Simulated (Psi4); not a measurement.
# HF/3-21G run of BH2SeCl (SMILES ClB[SeH])

What is the vertical singlet–triplet gap of BH2SeCl at HF/3-21G? 

The results are computed with Psi4 1.11.

## 1. The system as given

The species is BH2SeCl (5 atoms), meant as a singlet with charge 0. SMILES: `ClB[SeH]`. The shape is that of a PBE0-D4/def2-TZVP optimisation. This is one conformer, not always the lowest.

Bond lengths: Cl1–B2 1.743 Å, B2–Se3 1.916 Å, B2–H4 1.188 Å, Se3–H5 1.469 Å. Angles: Cl1–B2–Se3 118.9°, Cl1–B2–H4 119.6°, Se3–B2–H4 121.5°, B2–Se3–H5 94.6°.

## 2. Energy and forces at HF/3-21G

Contents of job.json:

```json
{
 "schema_name": "qcschema_input",
 "schema_version": 1,
 "molecule": {
  "schema_name": "qcschema_molecule",
  "schema_version": 2,
  "symbols": ["Cl", "B", "Se", "H", "H"],
  "geometry": [-4.03154171, -0.54802058, -0.51457242, -0.76874059, -0.65101065, -0.08012439, 1.09056095, 2.45607704, -0.03004665, 0.25208947, -2.63333335, 0.17763426, 3.55174025, 1.23720369, 0.36887454],
  "molecular_charge": 0,
  "molecular_multiplicity": 1,
  "fix_symmetry": "c1",
  "fix_com": true,
  "fix_orientation": true
 },
 "driver": "gradient",
 "model": {
  "method": "scf",
  "basis": "3-21G"
 },
 "keywords": {
  "reference": "rhf",
  "puream": true,
  "e_convergence": 1e-09,
  "d_convergence": 1e-08,
  "scf_type": "pk",
  "scf_properties": ["QUADRUPOLE", "MAYER_INDICES", "WIBERG_LOWDIN_INDICES"]
 }
}
```

Started as:

```bash
$ psi4 --qcschema job.json -n 1 --memory 1600MB
```

stdout:

```text
[...]
                   'protocols': {'error_correction': {'default_policy': True, 'policies': None},
                                 'native_files': 'none',
[...]
  Running in c1 symmetry.
[...]
  Nuclear repulsion =  197.787959400746587
[...]
  Multiplicity = 1
[...]
  Nalpha       = 29
  Nbeta        = 29
[...]
    Number of basis functions: 48
[...]
   @RHF iter   1: -2871.28450240123175   -2.70082e+00   1.31430e-02 DIIS/ADIIS
[...]
   @RHF iter  11: -2871.51372092683732   -6.82121e-12   5.10854e-09 DIIS
[...]
    Orbital Energies [Eh]
    ---------------------
    Doubly Occupied:
       1A   -457.972080     2A   -104.114206     3A    -60.391042
       4A    -53.894238     5A    -53.893671     6A    -53.892853
       7A    -10.511510     8A     -8.883535     9A     -7.974653
      10A     -7.971032    11A     -7.970604    12A     -7.667780
      13A     -6.591416    14A     -6.587061    15A     -6.582323
      16A     -2.562449    17A     -2.561505    18A     -2.556176
      19A     -2.551617    20A     -2.551287    21A     -1.139310
      22A     -0.960496    23A     -0.687915    24A     -0.601094
      25A     -0.533411    26A     -0.502665    27A     -0.484473
      28A     -0.428244    29A     -0.381871
[...]
  @RHF Final Energy: -2871.51372092683732
   => Energetics <=
    Nuclear Repulsion Energy =            197.7879594007465869
    One-Electron Energy =               -4391.8023262316801265
    Two-Electron Energy =                1322.5006459040962454
    Total Energy =                      -2871.5137209268377774
[...]
 Multipole Moments:
 ------------------------------------------------------------------------------------
     Multipole            Electronic (a.u.)      Nuclear  (a.u.)        Total (a.u.)
 ------------------------------------------------------------------------------------
 L = 1.  Multiply by 2.5417464519 to convert [e a0] to [Debye]
 Dipole X            :         32.3478643          -31.4970100            0.8508543
 Dipole Y            :        -69.7433470           69.5390866           -0.2042604
 Dipole Z            :          9.7477789           -9.6234304            0.1243485
 Magnitude           :                                                    0.8838201
 L = 2.  Multiply by 1.3450342976 to convert [e a0^2] to [Debye ang]
 Quadrupole XX       :       -363.0423418          332.3767922          -30.6655496
 Quadrupole XY       :       -135.1014584          134.8609933           -0.2404652
[...]
  -Total Gradient:
     Atom            X                  Y                   Z
    ------   -----------------  -----------------  -----------------
       1        0.025666772515     0.002120541190     0.003236531739
       2       -0.019405767083     0.011244552519    -0.003254596612
       3       -0.007916636610    -0.004023121794    -0.000785363788
       4        0.003494202257    -0.006791146312     0.000885849250
       5       -0.001838571078    -0.002550825470    -0.000082420591
[...]
```

The result, in JSON:

```text
{
 "driver": "gradient",
 "model": {
  "method": "scf",
  "basis": "3-21G"
 },
 "success": true,
 "return_result": [0.025666772515361452, 0.0021205411902852044, 0.0032365317387064788, -0.019405767083214363, 0.011244552518624537, -0.0032545966119697446, -0.007916636610101307, -0.0040231217944389774, -0.0007853637880648953, 0.00349420225698531, -0.006791146312352697, 0.0008858492496371627, -0.0018385710781935738, -0.002550825470467713, -8.242059085649192e-05],
 "properties": {
  "calcinfo_nbasis": 48,
  "calcinfo_nmo": 48,
  "calcinfo_nalpha": 29,
  "calcinfo_nbeta": 29,
  "calcinfo_natom": 5,
  "nuclear_repulsion_energy": 197.7879594007466,
  "return_energy": -2871.5137209268373,
  "return_gradient": [0.025666772515361452, 0.0021205411902852044, 0.0032365317387064788, -0.019405767083214363, 0.011244552518624537, -0.0032545966119697446, -0.007916636610101307, -0.0040231217944389774, -0.0007853637880648953, 0.00349420225698531, -0.006791146312352697, 0.0008858492496371627, -0.0018385710781935738, -0.002550825470467713, -8.242059085649192e-05],
  "scf_one_electron_energy": -4391.80232623168,
  "scf_two_electron_energy": 1322.5006459040962,
  "scf_dipole_moment": [0.8508543364597045, -0.20426043588219045, 0.12434853857866557],
  "scf_total_energy": -2871.5137209268373,
  "scf_total_gradient": [0.025666772515361452, 0.0021205411902852044, 0.0032365317387064788, -0.019405767083214363, 0.011244552518624537, -0.0032545966119697446, -0.007916636610101307, -0.0040231217944389774, -0.0007853637880648953, 0.00349420225698531, -0.006791146312352697, 0.0008858492496371627, -0.0018385710781935738, -0.002550825470467713, -8.242059085649192e-05],
  "scf_iterations": 11
 }
}
```

Wall time 1.7 s (1 thread of Intel Xeon 6975P-C (Granite Rapids), shared host); peak memory 0.2 GiB.

## 3. The triplet: the energy at UHF/3-21G

Contents of run.py:

```python
import psi4

psi4.set_memory('1600 MB')
psi4.set_num_threads(1)
psi4.set_output_file('psi4.out', False)

mol = psi4.geometry("""
0 3
Cl    -4.03154171    -0.54802058    -0.51457242
B     -0.76874059    -0.65101065    -0.08012439
Se     1.09056095     2.45607704    -0.03004665
H      0.25208947    -2.63333335     0.17763426
H      3.55174025     1.23720369     0.36887454
units au
symmetry c1
""")

options = {'basis': '3-21G', 'reference': 'uhf', 'puream': True, 'e_convergence': 1e-09, 'd_convergence': 1e-08, 'scf_type': 'pk', 'maxiter': 200}
psi4.set_options(options)

e, wfn = psi4.energy("scf", return_wfn=True)
psi4.oeprop(wfn, "MULLIKEN_CHARGES", "LOWDIN_CHARGES", "MAYER_INDICES", title="SCF")
print(f'total energy {e:.8f} hartree = {e * 27.211386:.5f} eV')
```

Started as:

```bash
$ python run.py
```

psi4.out:

```text
[...]
  Running in c1 symmetry.
[...]
  Nuclear repulsion =  197.787959400746558
[...]
  Multiplicity = 3
[...]
  Nalpha       = 30
  Nbeta        = 28
[...]
    Number of basis functions: 48
[...]
   @UHF iter   1: -2871.08769375886186   -2.50401e+00   1.27055e-02 DIIS/ADIIS
[...]
   @UHF iter  23: -2871.31080049090042   -2.72848e-12   8.56770e-09 DIIS
[...]
   @S^2 Observed:                2.017693430E+00
[...]
    Orbital Energies [Eh]
    ---------------------
    Alpha Occupied:
       1A   -458.025854     2A   -104.101022     3A    -60.443591
       4A    -53.949742     5A    -53.946181     6A    -53.944804
       7A    -10.496810     8A     -8.936563     9A     -7.960562
      10A     -7.957762    11A     -7.956996    12A     -7.599479
      13A     -6.650415    14A     -6.640929    15A     -6.630490
      16A     -2.619607    17A     -2.618032    18A     -2.606661
      19A     -2.601120    20A     -2.599118    21A     -1.126619
      22A     -1.008854    23A     -0.718498    24A     -0.612295
      25A     -0.537319    26A     -0.520128    27A     -0.517846
      28A     -0.452353    29A     -0.433596    30A     -0.239331
    Alpha Virtual:
[...]
  @UHF Final Energy: -2871.31080049090042
   => Energetics <=
    Nuclear Repulsion Energy =            197.7879594007465585
    One-Electron Energy =               -4390.5350134226609953
    Two-Electron Energy =                1321.4362535310144722
    Total Energy =                      -2871.3108004908999646
  UHF NO Occupations:
  HONO-2 :   28  A 1.9961484
  HONO-1 :   29  A 1.0000000
[...]
 Multipole Moments:
 ------------------------------------------------------------------------------------
     Multipole            Electronic (a.u.)      Nuclear  (a.u.)        Total (a.u.)
 ------------------------------------------------------------------------------------
 L = 1.  Multiply by 2.5417464519 to convert [e a0] to [Debye]
 Dipole X            :          6.3490781           -4.9913571            1.3577210
 Dipole Y            :          7.5507744           -6.8856145            0.6651599
 Dipole Z            :          0.3618124           -0.2251241            0.1366882
 Magnitude           :                                                    1.5180671
[...]
  Mulliken Charges: (a.u.)
   Center  Symbol    Alpha    Beta     Spin     Total
       1    CL     8.63452  8.52769  0.10683 -0.16221
       2     B     3.27709  2.06886  1.20823 -0.34594
       3    SE    17.15311 16.56019  0.59292  0.28670
       4     H     0.47822  0.34686  0.13136  0.17491
       5     H     0.45706  0.49640 -0.03934  0.04654
   Total alpha = 30.00000, Total beta = 28.00000, Total charge = -0.00000
  Lowdin Charges: (a.u.)
   Center  Symbol    Alpha    Beta     Spin     Total
       1    CL     8.58426  8.40334  0.18092  0.01240
[...]
```

On the terminal:

```text
Memory set to   1.490 GiB by Python driver.
  Threads set to 1 by Python driver.
total energy -2871.31080049 hartree = -78132.34652 eV
```

Run time: 2.2 s. Hardware: 1 thread of Intel Xeon 6975P-C (Granite Rapids), shared host; peak memory 0.2 GiB.

## 4. Outcome

At HF/3-21G:

| quantity | value |
| --- | --- |
| singlet: total energy | -2871.51372 Eh |
| singlet: dipole moment | 2.25 D |
| singlet: HOMO energy | -10.39 eV |
| singlet: LUMO energy | 2.02 eV |
| singlet: HOMO–LUMO gap | 12.41 eV |
| singlet: largest force on an atom | 1.335 eV/Å |
| triplet: total energy | -2871.31080 Eh |
| triplet: dipole moment | 3.86 D |
| triplet: HOMO energy (highest over α and β) | -6.51 eV |
| triplet: LUMO energy (lowest over α and β) | -3.71 eV |
| triplet: ⟨S²⟩ | 2.018 |
| vertical energy of the triplet above the singlet | 5.522 eV |

At this shape the triplet lies 5.52 eV (127 kcal/mol) above the singlet. The largest force (singlet) is 1.33 eV/Å: the shape isn't a stationary point for this species at this level.
